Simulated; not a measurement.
# EuGa4: the cost of one run

Program: an electronic-structure code. Level of theory: DFT PBE+U, scalar-relativistic, plane waves, PAW. These are calculated values, not measurements.

## (1) Starting point

The structure is tetragonal, space group I4/mmm (No. 139). The conventional cell has a = 4.451 Å, b = 4.451 Å, c = 10.753 Å, α = 90.00°, β = 90.00°, γ = 90.00°. Around Eu (site symmetry 4/mmm) lie 16 Ga at 3.39 to 3.49 Å. Around Ga (site symmetry -4m2) lie 4 Ga at 2.65 Å. Ga (site symmetry 4mm) has 5 Ga at 2.51 to 2.65 Å as nearest neighbours.

As a file:

```
Eu Ga
1.0
    -2.22553    2.22553    5.37635
     2.22553   -2.22553    5.37635
     2.22553    2.22553   -5.37635
Eu Ga
1 4
Direct
  0.00000 0.00000 0.00000
  0.75000 0.25000 0.50000
  0.25000 0.75000 0.50000
  0.38307 0.38307 0.00000
  0.61693 0.61693 0.00000
```

It is the result of an earlier relaxation at this level (volume 21.30 Å³/atom; gap on the mesh: none (metal), site moments up to 7.0 μB).

## (2) Seeding the f shells in the cell of the plane

Input file input.yaml:

```yaml
crystal:
  lattice:
    - [4.4510667535, 0.0, 0.0]
    - [-2.2255333767, 5.8187762067, 0.0]
    - [0.0, 1.7024194212, 4.1126346006]
  atoms:
    - { symbol: Eu, position: [0.0, 0.0, 0.0], spin: 7.65 }
    - { symbol: Ga, position: [0.25, 0.5, 0.25] }
    - { symbol: Ga, position: [0.75, 0.5, 0.75] }
    - { symbol: Ga, position: [0.6169298799, 0.2338597598, 0.3830701201] }
    - { symbol: Ga, position: [0.3830701201, 0.7661402402, 0.6169298799] }
basis:
  ecutwfc: 420
kpoints:
  mp_grid: { grid: [4, 3, 4] }
hamiltonian:
  xc: pbe
  hubbard: { sites: [{ species: Eu, l: f, u_eff: 6.0 }] }
scf:
  occupations: { method: gaussian, width: 0.1 }
output:
  forces: true
  stress: true
  eigenvalues: true
  hubbard: { sites: [{ species: Eu, l: f }] }
  populations: true
magnetization:
  spin_polarized: true
```

Run with:

```sh
$ dft run input.yaml --threads 8 --pin off --max-ram 14336MiB --backend cpu --events-out ev --progress --plain --runs-dir out
```

**Question.** How long does this run take on 8 threads of Arm Neoverse N1, shared host, and how much memory does it need?

About 22 s, with a peak of 0.64 GiB.
